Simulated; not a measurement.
# AlIn3Sb4: the cost of one run

Computed with an electronic-structure code (DFT PBE, scalar-relativistic, plane waves, PAW, unless a step's input says otherwise).

### Step 1. The system as given

It takes space group P-4m2 (No. 115, tetragonal). Conventional cell: a = 4.220 Å, b = 4.220 Å, c = 11.935 Å, α = 90.00°, β = 90.00°, γ = 90.00°. Around Al (site symmetry -4m2) lie 4 Sb at 2.58 Å. In (site symmetry -4m2) is surrounded by 4 Sb at 2.58 Å. In (site symmetry 2mm) is surrounded by 4 Sb at 2.58 Å. Sb (site symmetry 2mm) has 4 In at 2.58 Å as nearest neighbours. Sb (site symmetry 2mm) has 2 Al at 2.58 Å and 2 In at 2.58 Å as nearest neighbours.

As a file:

```
Al In Sb
1.0
     4.21976    0.00000    0.00000
     0.00000    4.21976    0.00000
     0.00000    0.00000   11.93530
Al In Sb
1 3 4
Direct
  0.00000 0.00000 0.50000
  0.00000 0.00000 0.00000
  0.50000 0.50000 0.25000
  0.50000 0.50000 0.75000
  0.50000 0.00000 0.12500
  0.00000 0.50000 0.37500
  0.50000 0.00000 0.62500
  0.00000 0.50000 0.87500
```

The start is an ordering of an alloy on its end members' structure types: elements ordered on the sites of the InSb type, Al/In on In (P-4m2, No. 115).

### Step 2. A first look at the guess

input.yaml

```yaml
crystal:
  lattice:
    - [4.219765, 0.0, 0.0]
    - [0.0, 4.219765, 0.0]
    - [0.0, 0.0, 11.93529778]
  atoms:
    - { symbol: Al, position: [0.0, 0.0, 0.5] }
    - { symbol: In, position: [0.0, 0.0, 0.0] }
    - { symbol: In, position: [0.5, 0.5, 0.25] }
    - { symbol: In, position: [0.5, 0.5, 0.75] }
    - { symbol: Sb, position: [0.5, 0.0, 0.125] }
    - { symbol: Sb, position: [0.0, 0.5, 0.375] }
    - { symbol: Sb, position: [0.5, 0.0, 0.625] }
    - { symbol: Sb, position: [0.0, 0.5, 0.875] }
basis:
  ecutwfc: 420
kpoints:
  mp_grid: { grid: [4, 4, 2] }
hamiltonian:
  xc: pbe
scf:
  occupations: { method: gaussian, width: 0.1 }
  lower_state_search: "off"
output:
  forces: true
  stress: true
  eigenvalues: true
```

The run is started by

```sh
$ dft run input.yaml --threads 1 --pin off --max-ram 2560MiB --backend cpu --events-out ev --progress --plain --runs-dir out
```

**Question.** How long does this run take on 1 thread of Intel Xeon at 2.50GHz (Skylake/Cascade Lake), shared host, and how much memory does it need?

About 22 s, with a peak of 0.48 GiB.
